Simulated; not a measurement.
**Cd2As3: one candidate structure**

Where does Cd2As3 go from the start given, A-type sesquioxide type (P-3m1, No. 164)?

Program: an electronic-structure code. Level of theory: DFT PBE, scalar-relativistic, plane waves, PAW. These are calculated values, not measurements.

## 1. The system as given

It takes space group P-3m1 (No. 164, trigonal). The conventional cell has a = 4.307 Å, b = 4.307 Å, c = 6.701 Å, α = 90.00°, β = 90.00°, γ = 120.00°. Cd (site symmetry 3m) is surrounded by 7 As at 2.59 to 2.98 Å. Around As (site symmetry -3m) lie 6 Cd at 2.98 Å. Around As (site symmetry 3m) lie 4 Cd at 2.59 to 2.68 Å.

As a file:

```cif
data_structure
_symmetry_space_group_name_H-M 'P-3m1'
_symmetry_Int_Tables_number 164
_cell_length_a 4.3073
_cell_length_b 4.3073
_cell_length_c 6.7014
_cell_angle_alpha 90.000
_cell_angle_beta 90.000
_cell_angle_gamma 120.000
_cell_volume 107.67
loop_
_atom_site_label
_atom_site_type_symbol
_atom_site_symmetry_multiplicity
_atom_site_Wyckoff_symbol
_atom_site_fract_x
_atom_site_fract_y
_atom_site_fract_z
_atom_site_occupancy
Cd1 Cd 2 d 0.33333 0.66667 0.24500 1
As1 As 1 a 0.00000 0.00000 0.00000 1
As2 As 2 d 0.33333 0.66667 0.64500 1
```

## 2. Quick check of gap, pressure and forces

input.yaml reads:

```yaml
crystal:
  lattice:
    - [4.3072746882, 0.0, 0.0]
    - [-2.1536373441, 3.7302093011, 0.0]
    - [0.0, 0.0, 6.701419756]
  atoms:
    - { symbol: Cd, position: [0.3333333333, 0.6666666667, 0.245] }
    - { symbol: Cd, position: [0.6666666667, 0.3333333333, 0.755] }
    - { symbol: As, position: [0.0, 0.0, 0.0] }
    - { symbol: As, position: [0.3333333333, 0.6666666667, 0.645] }
    - { symbol: As, position: [0.6666666667, 0.3333333333, 0.355] }
basis:
  ecutwfc: 420
kpoints:
  mp_grid: { grid: [6, 6, 4] }
hamiltonian:
  xc: pbe
scf:
  occupations: { method: gaussian, width: 0.1 }
  lower_state_search: "off"
output:
  forces: true
  stress: true
  eigenvalues: true
```

Command:

```
> dft run input.yaml --threads 1 --pin off --max-ram 2560MiB --backend cpu --events-out ev --progress --plain --runs-dir out
```

Output, cut to the lines that bear on the results:

```text
[...]
SCF converged after 6 iterations
Free energy (F): -31075.362914 eV
[...]
E sigma→0 (E₀):  -31075.358217 eV
Entropy (-TS):   -0.009393 eV (-1.879 meV/atom)
Fermi energy:    12.023798 eV
[...]
--- Forces (eV/Å), atoms counted from 1 ---
  atom   1  Cd    -0.00000000    -0.00000000    -1.44188049
  atom   2  Cd     0.00000000     0.00000000     1.44188049
  atom   3  As     0.00000000    -0.00000000     0.00000000
  atom   4  As     0.00000000     0.00000000     0.55038329
  atom   5  As    -0.00000000    -0.00000000    -0.55038329
[...]
--- Stress (GPa, compression-positive) ---
        8.871087       0.000000       0.000000
       -0.000000       8.871087       0.000000
        0.000000       0.000000       8.406297
  P = ⅓ Tr σ = 8.7162 GPa (87.162 kbar)
--- Band table (eV; the first three rows and the last of 24) ---
[...]
```

It took 5.2 s on 1 thread of Arm Neoverse V2, shared host; peak memory 0.4 GiB.

The probe gives pressure 8.7 GPa, largest force 1.44 eV/Å, gap on this mesh none (metal). With stress or forces this large, a rough relaxation on a coarse mesh goes ahead of the careful one.

(Continued in part 2 of 4.)
